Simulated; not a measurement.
Debugging vertical energies of changing the electron count of C4H4Si, SMILES C#C[SiH2]C#C (unnamed code's Python interface).

`ip_c4h4si.py`:
```python
"""Vertical ionisation energy and electron affinity of C4H4Si."""

from dataclasses import dataclass

import dft
from ase import Atoms


@dataclass(frozen=True)
class Settings:
    basis_set: str = "def2-SVPD"
    functional: str = "pbe"
    dispersion: str = "d3bj"
    occupations: str = "fermi_dirac"
    width_ev: float = 0.1


settings = Settings()


def energy(molecule, charge=0, unpaired=0):
    calc = (
        molecule.calculation()
        .basis(gaussian=settings.basis_set)
        .functional(settings.functional, dispersion=settings.dispersion)
        .occupations(settings.occupations, width=settings.width_ev)
    )
    if charge:
        calc = calc.charge(charge)
    if unpaired:
        calc = calc.spin("collinear", total=unpaired)
    return calc.run(threads=1).report["free_energy_ev"]

atoms = Atoms(["C", "C", "Si", "C", "C", "H", "H", "H", "H"], positions=[
    [2.0706, -0.1174, 1.7374],
    [1.2766, -0.3255, 0.8136],
    [0.0877, -0.7096, -0.6215],
    [-1.2525, 0.4914, -0.6788],
    [-2.2506, 1.2375, -0.7348],
    [2.6789, 0.1671, 2.5335],
    [0.8976, -0.6485, -1.8844],
    [-0.3503, -2.0823, -0.4718],
    [-3.0696, 1.9409, -0.7103],
])
geometry = dft.Crystal.molecule_from_ase(atoms)

# delta-SCF style differences, no relaxation
parent = energy(geometry, 0, 0)
cation = energy(geometry, 1, 1)
print(f"E(N)   = {parent:.5f} eV")
print(f"E(N-1) = {cation:.5f} eV  (1 unpaired)")
print(f"vertical ionisation energy {cation - parent:.3f} eV")
anion = energy(geometry, -1, 1)
print(f"E(N+1) = {anion:.5f} eV  (1 unpaired)")
print(f"vertical electron affinity {parent - anion:.3f} eV" + ("" if anion < parent else " (unbound in this basis)"))
print(f"fundamental gap IP - EA = {cation + anion - 2 * parent:.3f} eV")
```

```console
$ python ip_c4h4si.py
Traceback (most recent call last):
  File "ip_c4h4si.py", line 48, in <module>
    parent = energy(geometry, 0, 0)
  File "ip_c4h4si.py", line 32, in energy
    return calc.run(threads=1).report["free_energy_ev"]
           ~~~~~~~~^^^^^^^^^^^
  ...
dft.RefusalError: invalid value for `basis.gaussian`: such a run doesn't read scf.occupations; remove what it names
$ echo $?
1
```
(Library frames cut from the traceback.)

What is wrong, and how is it mended?

The fault: in this program a Gaussian-basis run takes no smearing. Mended:

```diff
--- before
+++ after
@@ -13,4 +13,2 @@
     dispersion: str = "d3bj"
-    occupations: str = "fermi_dirac"
-    width_ev: float = 0.1
 
@@ -25,3 +23,2 @@
         .functional(settings.functional, dispersion=settings.dispersion)
-        .occupations(settings.occupations, width=settings.width_ev)
     )
```

With that change:

Output of `python ip_c4h4si.py`:
```text
E(N)   = -12071.97770 eV
E(N-1) = -12062.31479 eV  (1 unpaired)
vertical ionisation energy 9.663 eV
E(N+1) = -12071.17890 eV  (1 unpaired)
vertical electron affinity -0.799 eV (unbound in this basis)
fundamental gap IP - EA = 10.462 eV
```

Notes:
- Total energies depend on the basis set; only differences at equal settings carry meaning.
- The geometry is a force-field or estimated start, not a minimum of this method, and the basis set is short of its limit. All parts are taken at fixed geometry, without zero-point energy. At an unrelaxed start these energies can be a whole eV from those at the minimum, and a small affinity can change sign.
- A negative electron affinity means that the anion is unbound here; its size hangs on the basis and tends to about zero as the basis grows, and so does its part in any gap built on it.
- Finished in 66 s on 1 thread of Arm Neoverse V2 (shared host), peak memory 0.42 GiB.
